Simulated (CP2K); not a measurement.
# C3H9B (SMILES BCCC) at GFN2-xTB

Aim: the energy difference between two shapes of C3H9B at GFN2-xTB, from 2 runs. 

The calculation is run with CP2K 2026.2.

2 further runs of the same task are left out: 1 that didn't finish, 1 set aside as unsound or not needed.

## (1) The molecule

The species is C3H9B (13 atoms), meant as a singlet with charge 0. As SMILES, `BCCC`. Geometry: relaxed at GFN2-xTB. This is one conformer, not always the lowest.

Bond lengths: B1–C2 1.567 Å, C2–C3 1.531 Å, C3–C4 1.525 Å, B1–H5 1.170 Å, B1–H6 1.170 Å, C2–H7 1.096 Å, C2–H8 1.097 Å, C3–H9 1.092 Å, C3–H10 1.092 Å, C4–H11 1.089 Å, C4–H12 1.089 Å, C4–H13 1.088 Å. Some angles: B1–C2–C3 117.2°, C2–C3–C4 112.1°, B1–C2–H7 109.5°, B1–C2–H8 108.0°, C3–C2–H7 108.7°, C3–C2–H8 108.6°, C2–B1–H5 119.0°, C2–B1–H6 121.4°, C2–C3–H9 109.4°, C2–C3–H10 109.3°.

## (2) Energy and gradient at GFN2-xTB

Contents of run.inp:

```
&GLOBAL
 PROJECT run
 RUN_TYPE ENERGY_FORCE
 PRINT_LEVEL MEDIUM
&END GLOBAL

&FORCE_EVAL
 METHOD Quickstep
 &DFT
  CHARGE 0
  MULTIPLICITY 1
  &QS
   METHOD XTB
   EPS_DEFAULT 1.0E-10
   &XTB
    GFN_TYPE TBLITE
    &TBLITE
     METHOD GFN2
    &END TBLITE
    CHECK_ATOMIC_CHARGES F
   &END XTB
  &END QS
  &POISSON
   PERIODIC NONE
   POISSON_SOLVER ANALYTIC
  &END POISSON
  &SCF
   SCF_GUESS ATOMIC
   EPS_SCF 1.0E-07
   MAX_SCF 150
   ADDED_MOS 8
   &DIAGONALIZATION
    ALGORITHM STANDARD
   &END DIAGONALIZATION
   &MIXING
    METHOD DIRECT_P_MIXING
    ALPHA 0.4
   &END MIXING
   &SMEAR ON
    METHOD FERMI_DIRAC
    ELECTRONIC_TEMPERATURE [K] 300
   &END SMEAR
  &END SCF
  &PRINT
   &MOMENTS
    PERIODIC F
    REFERENCE COM
    MAX_MOMENT 1
   &END MOMENTS
   &MO ON
    ENERGIES T
    OCCUPATION_NUMBERS T
    NDIGITS 6
    &EACH
     QS_SCF 0
    &END EACH
    ADD_LAST NUMERIC
   &END MO
   &HIRSHFELD OFF
   &END HIRSHFELD
  &END PRINT
 &END DFT
 &SUBSYS
  &CELL
   ABC [angstrom] 13.5 14.7 13
   PERIODIC NONE
  &END CELL
  &COORD
   B     -1.102250     1.745320    -0.645170
   C     -0.558780     0.278170    -0.555980
   C      0.489550    -0.014450     0.520200
   C      0.902910    -1.482290     0.532940
   H     -1.867720     2.015700    -1.487780
   H     -0.769660     2.566330     0.118480
   H     -0.157350    -0.023390    -1.529770
   H     -1.414020    -0.390820    -0.401460
   H      0.088510     0.255300     1.499380
   H      1.370700     0.606030     0.343250
   H      1.321480    -1.770780    -0.429630
   H      0.043970    -2.119470     0.735870
   H      1.652650    -1.665660     1.299670
  &END COORD
  &TOPOLOGY
   &CENTER_COORDINATES
   &END CENTER_COORDINATES
  &END TOPOLOGY
 &END SUBSYS
 &PRINT
  &FORCES ON
  &END FORCES
 &END PRINT
&END FORCE_EVAL
```

On the command line:

```
$ OMP_NUM_THREADS=1 cp2k.psmp -i run.inp -o run.out
```

The program printed, shortened:

```text
CP2K| version string:                                       CP2K version 2026.2
[...]
 GLOBAL| Method name                                                        CP2K
[...]
 GLOBAL| Run type                                                   ENERGY_FORCE
[...]
                             - Atoms:                                         13
[...]
                             - Spherical basis functions:                     25
[...]
 Number of electrons:                                                         24
[...]
  *** SCF run converged in    15 steps ***
[...]
  Fermi energy:                                                -0.28228062030577
[...]
 TB_DIPOLE| Moment [Debye]         -0.02872883      -0.26728784      -0.10354954
 TB_DIPOLE| Derivative [a.u.]       0.00000000       0.00000000       0.00000000
[...]
 ENERGY| Total FORCE_EVAL ( QS ) energy [hartree]            -12.228388154149590
 FORCES| Atomic forces [hartree/bohr]
 FORCES|   Atom     x               y               z               |f|
 FORCES|      1 -9.14152822E-05  6.77692827E-06  1.76568561E-04   1.98945061E-04
 FORCES|      2 -5.13940133E-05  7.76980256E-05  2.34533673E-05   9.60645003E-05
 FORCES|      3  9.47013102E-05 -5.98424397E-05  2.93702547E-06   1.12062848E-04
 FORCES|      4 -2.07401708E-05  5.34349726E-05 -1.09543245E-05   5.83562183E-05
 FORCES|      5  5.96250848E-05  2.82055735E-05 -1.11527555E-05   6.68961065E-05
 FORCES|      6  3.32739412E-05 -6.86117853E-05 -1.76899344E-04   1.92634655E-04
 FORCES|      7  3.08238805E-05 -2.54867485E-05 -2.87388483E-05   4.92504554E-05
 FORCES|      8 -2.64124337E-06  3.06083021E-06  2.67993748E-05   2.71026076E-05
 FORCES|      9  4.05603745E-06 -2.45277206E-05 -4.18611224E-05   4.86868985E-05
 FORCES|     10 -5.69503410E-05  1.14511574E-05  3.49637627E-05   6.78007010E-05
 FORCES|     11 -1.11887312E-05  3.75007994E-05 -5.69626151E-06   3.95467452E-05
 FORCES|     12  3.61320220E-06 -3.78964212E-05 -2.36216544E-05   4.48015237E-05
 FORCES|     13  8.23632556E-06 -1.76317155E-06  3.42022193E-05   3.52241060E-05
[...]
```

Wall time 0.22 s (1 thread of Arm Neoverse V2, shared host).

## (3) The distorted shape

Contents of job.inp:

```
&FORCE_EVAL
 METHOD Quickstep
 &DFT
  &QS
   METHOD XTB
   EPS_DEFAULT 1.0E-10
   &XTB
    GFN_TYPE TBLITE
    &TBLITE
     METHOD GFN2
    &END TBLITE
    CHECK_ATOMIC_CHARGES F
   &END XTB
  &END QS
  ! no periodic images
  &POISSON
   PERIODIC NONE
   POISSON_SOLVER ANALYTIC
  &END POISSON
  ! self-consistent field
  &SCF
   SCF_GUESS ATOMIC
   EPS_SCF 1.0E-07
   MAX_SCF 150
   ADDED_MOS 8
   &DIAGONALIZATION
    ALGORITHM STANDARD
   &END DIAGONALIZATION
   &MIXING
    METHOD DIRECT_P_MIXING
    ALPHA 0.4
   &END MIXING
   &SMEAR ON
    METHOD FERMI_DIRAC
    ELECTRONIC_TEMPERATURE [K] 300
   &END SMEAR
  &END SCF
  &PRINT
   &MOMENTS
    PERIODIC F
    REFERENCE COM
    MAX_MOMENT 1
   &END MOMENTS
   &MO ON
    ENERGIES T
    OCCUPATION_NUMBERS T
    NDIGITS 6
    &EACH
     QS_SCF 0
    &END EACH
    ADD_LAST NUMERIC
   &END MO
   &HIRSHFELD OFF
   &END HIRSHFELD
  &END PRINT
 &END DFT
 ! atoms, cell and kinds
 &SUBSYS
  ! box in angstrom
  &CELL
   ABC 13.6 14.7 13
   PERIODIC NONE
  &END CELL
  &COORD
   B     -1.187660     1.738175    -0.647817
   C     -0.461793     0.439643    -0.597724
   C      0.355490    -0.085202     0.530222
   C      1.015684    -1.483182     0.636207
   H     -1.898277     1.988519    -1.385227
   H     -0.734287     2.550706     0.161705
   H     -0.097865     0.110022    -1.511919
   H     -1.240892    -0.452540    -0.274501
   H      0.127972     0.254847     1.501278
   H      1.468780     0.592015     0.397239
   H      1.359429    -1.961983    -0.393448
   H      0.010396    -2.163918     0.750325
   H      1.707385    -1.628292     1.390619
  &END COORD
  &TOPOLOGY
   &CENTER_COORDINATES
   &END CENTER_COORDINATES
  &END TOPOLOGY
 &END SUBSYS
 &PRINT
  &FORCES ON
  &END FORCES
 &END PRINT
&END FORCE_EVAL

&GLOBAL
 PROJECT_NAME job
 RUN_TYPE ENERGY_FORCE
 PRINT_LEVEL MEDIUM
&END GLOBAL
```

On the command line:

```
$ OMP_NUM_THREADS=1 cp2k.psmp job.inp > job.out
```

The program printed, shortened:

```text
CP2K| version string:                                       CP2K version 2026.2
[...]
 GLOBAL| Method name                                                        CP2K
[...]
 GLOBAL| Run type                                                   ENERGY_FORCE
[...]
                             - Atoms:                                         13
[...]
                             - Spherical basis functions:                     25
[...]
 Number of electrons:                                                         24
[...]
  *** SCF run converged in    16 steps ***
[...]
  Fermi energy:                                                -0.27891616347870
[...]
 TB_DIPOLE| Moment [Debye]         -0.62126651      -0.45085489      -0.26888484
 TB_DIPOLE| Derivative [a.u.]       0.00000000       0.00000000       0.00000000
[...]
 ENERGY| Total FORCE_EVAL ( QS ) energy [hartree]            -12.134454354090305
 FORCES| Atomic forces [hartree/bohr]
 FORCES|   Atom     x               y               z               |f|
 FORCES|      1  6.11247745E-02  2.78490521E-02  7.66346602E-02   1.01905245E-01
 FORCES|      2 -5.28230630E-02 -9.91396863E-02  4.81746165E-02   1.22228258E-01
 FORCES|      3  1.52712543E-01  5.48166847E-02 -3.53640288E-03   1.62291392E-01
 FORCES|      4 -1.00562098E-01 -4.15361613E-02 -7.78252820E-02   1.33771308E-01
 FORCES|      5 -5.41138272E-02  1.84245448E-02 -5.56583260E-02   7.97848318E-02
 FORCES|      6 -1.59759139E-02 -7.33522898E-03 -1.26380853E-02   2.16507877E-02
 FORCES|      7  1.39229446E-02 -1.21026644E-02 -3.39445985E-02   3.86336464E-02
 FORCES|      8 -1.83421092E-03  3.42406187E-02 -3.61115983E-02   4.97979100E-02
 FORCES|      9 -2.00712926E-02  2.35834201E-03  1.79242368E-02   2.70129012E-02
 FORCES|     10 -4.02964316E-02 -2.03049311E-02  8.24900172E-03   4.58708911E-02
 FORCES|     11 -1.95711008E-03  2.90909177E-02  3.66246000E-02   4.68131723E-02
 FORCES|     12  4.33580582E-02  1.47925859E-02  1.03659366E-02   4.69701443E-02
 FORCES|     13  1.65156275E-02 -1.15407376E-03  2.17412410E-02   2.73272648E-02
[...]
```

It took 0.24 s on 1 thread of Arm Neoverse V2, shared host.

## (4) What came out

Level: GFN2-xTB.

```
                                                  quantity         value
                                 first shape: total energy  -12.22839 Eh
    first shape: dipole moment (from atomic charges alone)        0.29 D
                                  first shape: HOMO energy     -11.09 eV
                                  first shape: LUMO energy      -6.79 eV
                                first shape: HOMO–LUMO gap       4.31 eV
                     first shape: largest force on an atom    0.010 eV/Å
                             distorted shape: total energy  -12.13445 Eh
distorted shape: dipole moment (from atomic charges alone)        0.81 D
                              distorted shape: HOMO energy     -10.36 eV
                              distorted shape: LUMO energy      -6.69 eV
                            distorted shape: HOMO–LUMO gap       3.67 eV
                 distorted shape: largest force on an atom    8.345 eV/Å
                    energy change with the atoms displaced      2.556 eV
```

**Reading.** With the atoms displaced the energy rises by 2.56 eV (247 kJ/mol). The dipole (first shape) comes from point charges on the atoms alone, without atomic dipoles, so it is partial. The dipole (distorted shape) comes from point charges on the atoms alone, without atomic dipoles, so it is partial.
